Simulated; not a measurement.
# NbRu2C3: a trial structure relaxed

Aim: relax a trial structure of NbRu2C3 and see where it ends.

Program: an electronic-structure code. Level of theory: DFT PBE, scalar-relativistic, plane waves, PAW. These are calculated values, not measurements.

## (1) The structure to begin with

Symmetry: P6/mmm, No. 191, hexagonal system. Conventional cell: a = 4.968 Å, b = 4.968 Å, c = 3.864 Å, α = 90.00°, β = 90.00°, γ = 120.00°. Around Nb (site symmetry 6/mmm) lie 6 Ru at 2.87 Å and 12 C at 3.15 Å. Ru (site symmetry -6m2) has 6 C at 2.41 Å in its first shell of neighbours. 

Structure file:

```cif
data_structure
_symmetry_space_group_name_H-M 'P 1'
_symmetry_Int_Tables_number 1
_cell_length_a 4.9676
_cell_length_b 4.9676
_cell_length_c 3.8637
_cell_angle_alpha 90.000
_cell_angle_beta 90.000
_cell_angle_gamma 120.000
_cell_volume 82.57
loop_
_atom_site_label
_atom_site_type_symbol
_atom_site_fract_x
_atom_site_fract_y
_atom_site_fract_z
_atom_site_occupancy
Nb1 Nb 0.00000 0.00000 0.00000 1
Ru1 Ru 0.33333 0.66667 0.00000 1
Ru2 Ru 0.66667 0.33333 0.00000 1
C1 C 0.50000 0.00000 0.50000 1
C2 C 0.50000 0.50000 0.50000 1
C3 C 0.00000 0.50000 0.50000 1
```

The cell is invented: species swapped into a database cell of GdAl3Pd2 (P6/mmm, No. 191), with Nb on the Gd sites, C on the Al sites and Ru on the Pd sites. Lengths come from tabulated atomic sizes and are only a guess.

## (2) A first look at the guess

File input.yaml:

```yaml
crystal:
  lattice:
    - [4.96756154, 0.0, 0.0]
    - [-2.48378077, 4.30203449, 0.0]
    - [0.0, 0.0, 3.8636676]
  atoms:
    - { symbol: Nb, position: [0.0, 0.0, 0.0] }
    - { symbol: Ru, position: [0.33333333, 0.66666667, 0.0] }
    - { symbol: Ru, position: [0.66666667, 0.33333333, 0.0] }
    - { symbol: C, position: [0.5, 0.0, 0.5] }
    - { symbol: C, position: [0.5, 0.5, 0.5] }
    - { symbol: C, position: [0.0, 0.5, 0.5] }
basis:
  ecutwfc: 420
kpoints:
  mp_grid: { grid: [6, 6, 4] }
hamiltonian:
  xc: pbe
scf:
  occupations: { method: gaussian, width: 0.1 }
  lower_state_search: "off"
output:
  forces: true
  stress: true
  eigenvalues: true
```

Command:

```bash
$ dft run input.yaml --threads 1 --pin off --max-ram 2560MiB --backend cpu --events-out ev --progress --plain --runs-dir out
```

What it wrote, cut to the lines that bear on the results:

```text
[...]
SCF converged after 7 iterations
Free energy (F): -17050.792923 eV
[...]
E sigma→0 (E₀):  -17050.778209 eV
Entropy (-TS):   -0.029426 eV (-4.904 meV/atom)
Fermi energy:    13.831180 eV
[...]
--- Forces (eV/Å), atoms counted from 1 ---
  atom   1  Nb     0.00000000    -0.00000000     0.00000000
  atom   2  Ru    -0.00000000    -0.00000000     0.00000000
  atom   3  Ru     0.00000000     0.00000000     0.00000000
  atom   4  C      0.00000000     0.00000000     0.00000000
  atom   5  C      0.00000000     0.00000000     0.00000000
  atom   6  C      0.00000000    -0.00000000     0.00000000
[...]
--- Stress (GPa, compression-positive) ---
      -20.568950      -0.000000       0.000000
        0.000000     -20.568950       0.000000
        0.000000       0.000000     -62.114528
  P = ⅓ Tr σ = -34.4175 GPa (-344.175 kbar)
--- Band table (eV; the first three rows and the last of 21) ---
[...]
```

It took 3.2 s on 1 thread of AMD EPYC 7B13 (Zen 3), shared host; peak memory 0.41 GiB.

Read-out: pressure -34.4 GPa, largest force 0.00 eV/Å, gap on this mesh none (metal). A guess like this is first relaxed loosely on the coarse mesh.

## (3) A loose first relaxation

Edit input.yaml of step 2 so:

```diff
@@ -25 +25,6 @@
   eigenvalues: true
+relax:
+  adjacent_minimum: "off"
+  f_tol: 0.04
+  max_steps: 70
+  cell: { stress_tol: 0.4 }
```

Command:

```bash
$ dft run input.yaml --threads 1 --pin off --max-ram 2560MiB --backend cpu --events-out ev --progress --plain --runs-dir out
```

What it wrote:

```text
Warning: RAYON_NUM_THREADS=1 ignored (pool sized by the plan → 1); use --threads N
Engine: dft, x86_64-unknown-linux-gnu
Pseudopotentials: kind: paw
Pseudopotential: Nb, paw, valence charge 13, recommended cutoff 420 eV (normal), Nb.paw
Pseudopotential: Ru, paw, valence charge 16, recommended cutoff 420 eV (normal), Ru.paw
Pseudopotential: C, paw, valence charge 4, recommended cutoff 420 eV (normal), C.paw
Functional definition: PBE
  parameter kappa = 0.804
  parameter beta = 0.06672455060314922
  exchange = pbe_x(kappa = kappa, mu = beta*pi^2/3)
  correlation = pbe_c(beta = beta)
Crystal: 6 atoms, lattice volume = 82.569 Å³
Basis set: ecut = 420 eV, 1639 PW (Γ), exchange–correlation on 72×72×54 points (8 copies of the dense FFT grid, shifted against one another)
Bands: 35, of which v1, the nominal top of the filled ones, is band 29 counted from 1 (28 counted from 0)
Symmetry: 24 space group operations
Space group: P6/mmm (ITA 191), of the structure as read, at distance tolerance 4.4e-5 Å
k-points: 21 of 144
Non-local potential: Nb, projectors of the file, l = 0: 3, l = 1: 2, l = 2: 2, l = 3: 1
Non-local potential: Ru, projectors of the file, l = 0: 3, l = 1: 2, l = 2: 2, l = 3: 1
Non-local potential: C, projectors of the file, l = 0: 2, l = 1: 2, l = 2: 1
PAW form: soft (Blöchl's): semilocal exchange-correlation on the pseudo side does not see the compensation charge
PAW one-centre angular grid: Nb, 590 points (default); XC on 64 Gauss nodes
PAW one-centre angular grid: Ru, 590 points (default); XC on 64 Gauss nodes
PAW one-centre angular grid: C, 110 points (default); XC on 64 Gauss nodes
Initial density: superposition of atomic densities (neutral atoms: chi_scale 0, normalization atom), corrected by the library's trained network
Initial wavefunctions: pseudopotential atomic-orbital guess
Functional: x = pbe(κ = 0.804, μ = 0.2195149727645171), c = pbe(β = 0.06672455060314922)
SCF iter   1: F=—  HF=-17050.793597 eV  |F-HF|=—  |Δ(HF+E_count)|=         —  Δρ=1.04e-2  dr2=3.92e-2  ethr=1.77e-3  ⟨swp⟩=4.5  Hψ=2433  notcnv=0
preconditioner: auto → Kerker (q_TF=auto, 2.565 Å⁻¹)  [metal: Δε(μ)=0.013 eV  Ē_g=5.278 eV  σ=0.100 eV  W_gap=0.07  n_scr=26 (ndim 8)  ℏωp=23.5 eV  f_vac=0.000  D(μ)=5.93/eV (n_scr^D=70)]
SCF iter   2: F=—  HF=-17050.792977 eV  |F-HF|=—  |Δ(HF+E_count)|=   6.19e-4  Δρ=5.13e-3  dr2=9.63e-3  ethr=6.88e-5  ⟨swp⟩=1.9  Hψ=1098  notcnv=0  defer=1
SCF iter   3: F=—  HF=-17050.792873 eV  |F-HF|=—  |Δ(HF+E_count)|=   1.04e-4  Δρ=8.32e-4  dr2=3.86e-4  ethr=1.69e-5  ⟨swp⟩=2.6  Hψ=1150  notcnv=0  defer=1
SCF iter   4: F=—  HF=-17050.792906 eV  |F-HF|=—  |Δ(HF+E_count)|=   3.26e-5  Δρ=1.68e-4  dr2=2.86e-5  ethr=6.77e-7  ⟨swp⟩=2.3  Hψ=1198  notcnv=0  defer=1
SCF iter   5: F=—  HF=-17050.792923 eV  |F-HF|=—  |Δ(HF+E_count)|=   1.66e-5  Δρ=4.67e-5  dr2=2.55e-6  ethr=5.01e-8  ⟨swp⟩=2.4  Hψ=1174  notcnv=0  defer=1
SCF iter   6: F=—  HF=-17050.792923 eV  |F-HF|=—  |Δ(HF+E_count)|=   1.80e-7  Δρ=1.07e-5  dr2=1.37e-7  ethr=4.48e-9  ⟨swp⟩=2.0  Hψ=1099  notcnv=0  defer=1
SCF iter   7: F=-17050.792923 eV  HF=-17050.792923 eV  |F-HF|=2.25e-9  |Δ(HF+E_count)|=   2.26e-9  Δρ=3.26e-6  dr2=8.58e-9  ethr=1.75e-10  ⟨swp⟩=6.3  Hψ=2729  notcnv=0
the search or the solves at the SCF's close seem to have found levels that the self-consistency loop had missed (the run counts 1). By its estimate they hold under 1e-12 electrons; where the run keeps them, the occupations were computed again with them
SCF 1 converged in 7 iterations: F = -17050.792923 eV  dr2 = 8.58e-9
relax step   1: F+E_penalty+E_count = -17050.79292254 eV  Δ(F+E_penalty+E_count) = +0.000e0 eV  max|allowed force component| = 1.850e-17 eV/Å  Δτ_max = 0.0000 Å  P = -34.417 GPa  Ω = 82.569 Å³  (7 SCF iters, dr2 threshold 1.00e-7 eV, accepted)
Crystal: 6 atoms, lattice volume = 76.012 Å³
Basis set: ecut = 420 eV, 1483 PW (Γ), exchange–correlation on 72×72×54 points (8 copies of the dense FFT grid, shifted against one another)
Initial density: handed on by an earlier stage of this run
Initial wavefunctions: those handed on with the density
iter 1 solved again at ethr=1.16e-3 eV; its pass at ethr=3.10e-3 eV (dr2=6.60e-1 eV) is discarded
SCF iter   1: F=—  HF=-17052.663113 eV  |F-HF|=—  |Δ(HF+E_count)|=         —  Δρ=2.20e-2  dr2=6.63e-1  ethr=1.16e-3  ⟨swp⟩=1.0  Hψ=3902  notcnv=0
preconditioner: auto → Kerker (q_TF=auto, 2.600 Å⁻¹)  [metal: Δε(μ)=0.017 eV  Ē_g=5.750 eV  σ=0.100 eV  W_gap=0.10  n_scr=26 (ndim 8)  ℏωp=24.5 eV  f_vac=0.000  D(μ)=5.67/eV (n_scr^D=58)]
SCF iter   2: F=—  HF=-17052.605356 eV  |F-HF|=—  |Δ(HF+E_count)|=   5.78e-2  Δρ=7.79e-3  dr2=8.04e-2  ethr=1.16e-3  ⟨swp⟩=2.0  Hψ=843  notcnv=0
SCF iter   3: F=—  HF=-17052.595994 eV  |F-HF|=—  |Δ(HF+E_count)|=   9.36e-3  Δρ=1.72e-3  dr2=2.35e-3  ethr=1.41e-4  ⟨swp⟩=1.7  Hψ=771  notcnv=0
SCF iter   4: F=—  HF=-17052.595680 eV  |F-HF|=—  |Δ(HF+E_count)|=   3.13e-4  Δρ=3.17e-4  dr2=8.38e-5  ethr=4.12e-6  ⟨swp⟩=2.3  Hψ=1109  notcnv=0
SCF iter   5: F=—  HF=-17052.595670 eV  |F-HF|=—  |Δ(HF+E_count)|=   1.01e-5  Δρ=8.70e-5  dr2=8.12e-6  ethr=1.47e-7  ⟨swp⟩=2.4  Hψ=1114  notcnv=0
SCF iter   6: F=—  HF=-17052.595669 eV  |F-HF|=—  |Δ(HF+E_count)|=   1.11e-6  Δρ=2.80e-5  dr2=6.37e-7  ethr=1.43e-8  ⟨swp⟩=2.3  Hψ=1001  notcnv=0
SCF iter   7: F=-17052.595669 eV  HF=-17052.595669 eV  |F-HF|=2.55e-9  |Δ(HF+E_count)|=   3.64e-8  Δρ=5.94e-6  dr2=2.45e-8  ethr=1.05e-9  ⟨swp⟩=5.4  Hψ=2786  notcnv=0
the search or the solves at the SCF's close seem to have found levels that the self-consistency loop had missed (the run counts 1). By its estimate they hold under 1e-12 electrons; where the run keeps them, the occupations were computed again with them
SCF 2 converged in 7 iterations: F = -17052.595669 eV  dr2 = 2.45e-8
relax step   2: F+E_penalty+E_count = -17052.59566913 eV  Δ(F+E_penalty+E_count) = -1.803e0 eV  max|allowed force component| = 1.850e-17 eV/Å  Δτ_max = 0.0000 Å  P = -27.866 GPa  Ω = 76.012 Å³  energy of the carried Pulay correction = +7.476e-3 eV  (7 SCF iters, dr2 threshold 6.00e-7 eV, accepted)
Crystal: 6 atoms, lattice volume = 71.086 Å³
Basis set: ecut = 420 eV, 1361 PW (Γ), exchange–correlation on 72×72×54 points (8 copies of the dense FFT grid, shifted against one another)
iter 1 solved again at ethr=9.61e-4 eV; its pass at ethr=3.10e-3 eV (dr2=5.48e-1 eV) is discarded
SCF iter   1: F=—  HF=-17054.027683 eV  |F-HF|=—  |Δ(HF+E_count)|=         —  Δρ=2.12e-2  dr2=5.51e-1  ethr=9.61e-4  ⟨swp⟩=1.0  Hψ=4007  notcnv=0
preconditioner: auto → Kerker (q_TF=auto, 2.630 Å⁻¹)  [metal: Δε(μ)=0.044 eV  Ē_g=6.212 eV  σ=0.100 eV  W_gap=0.24  n_scr=26 (ndim 8)  ℏωp=25.3 eV  f_vac=0.000  D(μ)=4.85/eV (n_scr^D=56)]
SCF iter   2: F=—  HF=-17053.974992 eV  |F-HF|=—  |Δ(HF+E_count)|=   5.27e-2  Δρ=8.44e-3  dr2=8.92e-2  ethr=9.61e-4  ⟨swp⟩=1.9  Hψ=806  notcnv=0
SCF iter   3: F=—  HF=-17053.962402 eV  |F-HF|=—  |Δ(HF+E_count)|=   1.26e-2  Δρ=1.78e-3  dr2=4.52e-3  ethr=1.56e-4  ⟨swp⟩=1.7  Hψ=845  notcnv=0
SCF iter   4: F=—  HF=-17053.961608 eV  |F-HF|=—  |Δ(HF+E_count)|=   7.94e-4  Δρ=4.31e-4  dr2=1.43e-4  ethr=7.93e-6  ⟨swp⟩=2.0  Hψ=1031  notcnv=0
SCF iter   5: F=—  HF=-17053.961579 eV  |F-HF|=—  |Δ(HF+E_count)|=   2.90e-5  Δρ=1.15e-4  dr2=1.77e-5  ethr=2.52e-7  ⟨swp⟩=2.2  Hψ=1121  notcnv=0
SCF iter   6: F=—  HF=-17053.961577 eV  |F-HF|=—  |Δ(HF+E_count)|=   2.32e-6  Δρ=3.22e-5  dr2=8.74e-7  ethr=3.11e-8  ⟨swp⟩=2.3  Hψ=1039  notcnv=0
SCF iter   7: F=-17053.961577 eV  HF=-17053.961577 eV  |F-HF|=4.69e-10  |Δ(HF+E_count)|=   1.42e-9  Δρ=6.11e-6  dr2=2.18e-8  ethr=1.05e-9  ⟨swp⟩=5.1  Hψ=2534  notcnv=0
SCF 3 converged in 7 iterations: F = -17053.961577 eV  dr2 = 2.18e-8
relax step   3: F+E_penalty+E_count = -17053.96157661 eV  Δ(F+E_penalty+E_count) = -1.366e0 eV  max|allowed force component| = 1.156e-18 eV/Å  Δτ_max = 0.0000 Å  P = -18.980 GPa  Ω = 71.086 Å³  energy of the carried Pulay correction = +1.359e-2 eV  (7 SCF iters, dr2 threshold 6.00e-7 eV, accepted)
[... 13 lines left out ...]
relax step   4: F+E_penalty+E_count = -17054.91664855 eV  Δ(F+E_penalty+E_count) = -9.551e-1 eV  max|allowed force component| = 1.349e-17 eV/Å  Δτ_max = 0.0000 Å  P = -8.198 GPa  Ω = 67.329 Å³  energy of the carried Pulay correction = +1.860e-2 eV  (7 SCF iters, dr2 threshold 6.00e-7 eV, accepted)
[... 12 lines left out ...]
relax step   5: F+E_penalty+E_count = -17055.59749546 eV  Δ(F+E_penalty+E_count) = -6.808e-1 eV  max|allowed force component| = 4.626e-18 eV/Å  Δτ_max = 0.0000 Å  P = -5.506 GPa  Ω = 66.920 Å³  energy of the carried Pulay correction = +1.955e-2 eV  (7 SCF iters, dr2 threshold 6.00e-7 eV, accepted)
[... 12 lines left out ...]
relax step   6: F+E_penalty+E_count = -17055.71187846 eV  Δ(F+E_penalty+E_count) = -1.144e-1 eV  max|allowed force component| = 1.850e-17 eV/Å  Δτ_max = 0.0000 Å  P = +4.989 GPa  Ω = 65.224 Å³  energy of the carried Pulay correction = +2.213e-2 eV  (7 SCF iters, dr2 threshold 6.00e-7 eV, accepted)
[... 10 lines left out ...]
relax step   7: F+E_penalty+E_count = -17055.74455262 eV  Δ(F+E_penalty+E_count) = -3.267e-2 eV  max|allowed force component| = 9.252e-18 eV/Å  Δτ_max = 0.0000 Å  P = +0.018 GPa  Ω = 66.153 Å³  energy of the carried Pulay correction = +2.083e-2 eV  (6 SCF iters, dr2 threshold 6.00e-7 eV, accepted)
[... 11 lines left out ...]
relax step   8: F+E_penalty+E_count = -17055.74509512 eV  Δ(F+E_penalty+E_count) = -5.425e-4 eV  max|allowed force component| = 5.397e-18 eV/Å  Δτ_max = 0.0000 Å  P = +0.027 GPa  Ω = 66.107 Å³  energy of the carried Pulay correction = +2.087e-2 eV  (6 SCF iters, dr2 threshold 6.00e-7 eV, accepted)
Basis set: ecut = 420 eV, 1263 PW (Γ), exchange–correlation on 72×72×40 points (8 copies of the dense FFT grid, shifted against one another)
Initial wavefunctions: pseudopotential atomic-orbital guess (no wavefunctions were taken with the density)
iter 1 solved again at ethr=3.28e-7 eV; its pass at ethr=3.10e-3 eV (dr2=1.87e-4 eV) is discarded
SCF iter   1: F=—  HF=-17055.737043 eV  |F-HF|=—  |Δ(HF+E_count)|=         —  Δρ=6.89e-4  dr2=4.40e-5  ethr=3.28e-7  ⟨swp⟩=3.0  Hψ=4348  notcnv=0
preconditioner: auto → Kerker (q_TF=auto, 2.662 Å⁻¹)  [metal: Δε(μ)=0.070 eV  Ē_g=6.920 eV  σ=0.100 eV  W_gap=0.36  n_scr=26 (ndim 8)  ℏωp=26.2 eV  f_vac=0.000  D(μ)=2.39/eV (n_scr^D=26)]
SCF iter   2: F=—  HF=-17055.737106 eV  |F-HF|=—  |Δ(HF+E_count)|=   6.25e-5  Δρ=3.51e-4  dr2=1.03e-5  ethr=7.71e-8  ⟨swp⟩=1.3  Hψ=824  notcnv=0
SCF iter   3: F=—  HF=-17055.737120 eV  |F-HF|=—  |Δ(HF+E_count)|=   1.47e-5  Δρ=3.63e-5  dr2=1.52e-7  ethr=1.81e-8  ⟨swp⟩=2.1  Hψ=1315  notcnv=0
SCF iter   4: F=—  HF=-17055.737123 eV  |F-HF|=—  |Δ(HF+E_count)|=   2.58e-6  Δρ=3.63e-6  dr2=3.06e-9  ethr=2.66e-10  ⟨swp⟩=2.2  Hψ=1187  notcnv=0
iter 5 did not close the SCF: its close was put off for the readings that it lacked (scf_convergence_deferred on its scf_iter line)
SCF iter   5: F=-17055.737123 eV  HF=-17055.737123 eV  |F-HF|=1.46e-11  |Δ(HF+E_count)|=   1.21e-9  Δρ=8.49e-7  dr2=2.11e-10  ethr=5.37e-12  ⟨swp⟩=2.4  Hψ=1283  notcnv=0
SCF iter   6: F=-17055.737123 eV  HF=-17055.737123 eV  |F-HF|=7.28e-12  |Δ(HF+E_count)|=  4.37e-11  Δρ=1.43e-7  dr2=1.37e-11  ethr=1.00e-12  ⟨swp⟩=2.0  Hψ=2103  notcnv=0
SCF 9 converged in 6 iterations: F = -17055.737123 eV  dr2 = 1.37e-11
relax step   9: F+E_penalty+E_count = -17055.73712283 eV  Δ(F+E_penalty+E_count) = +7.972e-3 eV  max|allowed force component| = 7.903e-18 eV/Å  Δτ_max = 0.0000 Å  P = +0.002 GPa  Ω = 66.107 Å³  stress off target by 1.71e-1 GPa  SCF on the basis re-selected at this cell (its energy is not comparable with the rows above)  (6 SCF iters)
basis re-selected at this cell: Δ(F+E_penalty+E_count) = +7.972e-3 eV, ΔP = -0.025 GPa vs the last step (what re-selecting the basis moved, of the pressure what is left beyond the Pulay correction that the steps carried, after the strain that the cell walked since its last selection, with what the two solves' SCF thresholds leave and, on support functions, any second-order correction that the steps lacked; it is no measure of the basis error at this ecutwfc). The dense FFT grid was sized anew with the basis: this SCF ran on 36×36×20 points, the steps before it on 36×36×27, so part of this shift can come from that change (see relax.cell in the input reference). This SCF's stress stands 1.71e-1 GPa from its target on what of the cell is left free (relax.cell.stress_tol is 4.00e-1 GPa) and its largest allowed force component is 7.90e-18 eV/Å (relax.f_tol is 4.00e-2 eV/Å): within both
SCF converged after 6 iterations
Free energy (F): -17055.737123 eV
Harris-Foulkes:  -17055.737123 eV  (|F-HF|=7.28e-12)
Internal energy: -17055.725195 eV  (E = F + TS)
E sigma→0 (E₀):  -17055.731159 eV
Entropy (-TS):   -0.011928 eV (-1.988 meV/atom)
Fermi energy:    18.346262 eV
--- Per-component energies (eV) ---
  E_band       = -239.669430
  E_kinetic    = 1678.600302
  E_local      = -4121.736305  (includes V_loc(G=0)·N_el)
  E_nonlocal   = 887.650520
  E_hartree    = 1374.647908
  E_xc         = -697.848387
  E_vxc        = -866.464030  (∫ρ·V_xc dr)
  E_paw        = -10290.093543  (= ΣΔE_a)
  E_vpaw       = -567.015169  (= ΣTr[D̂ρ^β])
  E_aug_tail   = -0.000433  (compensation charges beyond the density's cutoff)
  E_ewald      = -5886.945257
  E_smearing   = -0.011928  (= −TS)
  E_closure    = 0.000000  (closes the sum)
  Σ components = -17055.737123   (vs F -17055.737123, Δ=0.00e0)
--- Forces (eV/Å), atoms counted from 1 ---
  atom   1  Nb     0.00000000    -0.00000000     0.00000000
  atom   2  Ru    -0.00000000     0.00000000     0.00000000
  atom   3  Ru     0.00000000    -0.00000000     0.00000000
  atom   4  C      0.00000000     0.00000000     0.00000000
  atom   5  C     -0.00000000     0.00000000     0.00000000
  atom   6  C     -0.00000000    -0.00000000     0.00000000
  max |Σ_I F_I| component: 1.16e-18 eV/Å
--- Stress (GPa, compression-positive) ---
        0.088084       0.000000       0.000000
        0.000000       0.088084       0.000000
        0.000000       0.000000      -0.170509
  P = ⅓ Tr σ = 0.0019 GPa (0.019 kbar)
--- Band table (eV; the first three rows and the last of 21) ---
  k-point 0: bands = ["-55.0708", "-55.0386", "-37.0754", "-25.2191", "-25.1666", "-25.1303", "-25.1303", "-24.9447", "-24.9447", "-13.1912", "-13.1912", "-12.6574", "3.8867", "7.9567", "7.9567", "9.4616", "12.4429", "12.4429", "12.8367", "12.8367", "13.0433", "16.1135", "16.1625", "16.1625", "16.4406", "16.4406", "17.1014", "17.1014", "17.1318", "19.3417", "19.3939", "19.6450", "19.6450", "20.4641", "20.4641"]
  k-point 1: bands = ["-55.0613", "-55.0290", "-37.0431", "-25.3506", "-25.2953", "-25.1147", "-25.1147", "-24.9296", "-24.9296", "-13.1550", "-13.1550", "-12.9776", "4.9438", "7.5221", "7.5221", "11.0262", "11.9055", "11.9055", "12.3662", "12.6539", "12.6539", "14.7750", "14.7750", "16.6113", "16.8594", "16.8594", "18.1124", "18.1124", "18.4555", "19.1142", "19.7778", "20.3071", "20.3071", "20.9133", "20.9133"]
  k-point 2: bands = ["-55.0517", "-55.0194", "-37.0106", "-25.4797", "-25.4216", "-25.0989", "-25.0989", "-24.9144", "-24.9144", "-13.2843", "-13.1185", "-13.1185", "6.5198", "7.1058", "7.1058", "10.5824", "11.1316", "11.1316", "12.6384", "12.6384", "13.3945", "15.6640", "15.6640", "16.1349", "16.1349", "17.4226", "17.4226", "17.5267", "18.1223", "20.2241", "20.8684", "20.8684", "21.2835", "21.2835", "21.5775"]
  k-point 20: bands = ["-55.0356", "-55.0356", "-37.0113", "-25.4506", "-25.4506", "-25.1156", "-25.0074", "-25.0074", "-24.8942", "-13.2846", "-13.1201", "-13.1201", "6.6450", "6.6450", "6.7722", "11.7379", "11.7379", "12.4285", "12.6659", "12.6659", "12.8832", "15.5468", "15.6925", "16.6920", "16.6920", "16.8083", "16.8083", "17.6034", "17.7794", "17.7794", "19.7330", "19.7330", "19.7873", "19.7873", "21.1076"]
--- Relaxed structure (8 steps of the walk, 8 accepted, 1 SCFs on fresh bases) ---
  F+E_penalty+E_count = -17055.73712283 eV   max|allowed force component| = 7.903e-18 eV/Å   (the final SCF, on the basis selected at the relaxed cell)
  cell:  # Å, volume = 66.1071 Å³
    - [5.0690321087376535, 0.0, 0.0]
    - [-2.5345160543688268, 4.389910578765811, 0.0]
    - [0.0, 0.0, 2.970758896288002]
  atoms:
    - { symbol: Nb, position: [-4.330358267815104e-35, 3.380908142534629e-35, 0.0] }
    - { symbol: Ru, position: [0.33333333333333337, 0.6666666666666667, 0.0] }
    - { symbol: Ru, position: [0.6666666666666667, 0.33333333333333337, 0.0] }
    - { symbol: C, position: [0.5, -1.95859506188213e-35, 0.5] }
    - { symbol: C, position: [0.5, 0.5000000000000001, 0.5] }
    - { symbol: C, position: [5.551115123125783e-17, 0.5000000000000001, 0.5] }
```

Run time: 23 s. Hardware: 1 thread of AMD EPYC 7B13 (Zen 3), shared host; peak memory 0.46 GiB.

Step by step:

```csv
step,energy from step 1 (eV/cell),largest force component (eV/Å),pressure (GPa),volume (Å³)
1,0.0000,0.0000,-34.42,82.57
2,-1.8027,0.0000,-27.87,76.01
3,-3.1687,0.0000,-18.98,71.09
4,-4.1237,0.0000,-8.20,67.33
5,-4.8046,0.0000,-5.51,66.92
6,-4.9190,0.0000,4.99,65.22
7,-4.9516,0.0000,0.02,66.15
8,-4.9522,0.0000,0.03,66.11
9,-4.9442,0.0000,0.00,66.11
```

Step 1 is the start. Step 9 repeats the geometry before it on a plane-wave basis chosen anew for that cell, so its energy need not be comparable with the rows above.

|  | before | after | change |
| --- | --- | --- | --- |
| a (Å) | 4.968 | 5.069 | +2.0 % |
| b (Å) | 4.968 | 5.069 | +2.0 % |
| c (Å) | 3.864 | 2.971 | -23.1 % |
| volume (Å³/atom) | 13.76 | 11.02 | -19.9 % |
| shortest distance (Å) | 2.406 | 2.085 | -13.3 % |
| space group (0.01 Å) | P6/mmm | P6/mmm | same |

The run keeps the 24 symmetry operations of the start, so it could not have lowered the symmetry.

(Part 1 of 3 ends here.)
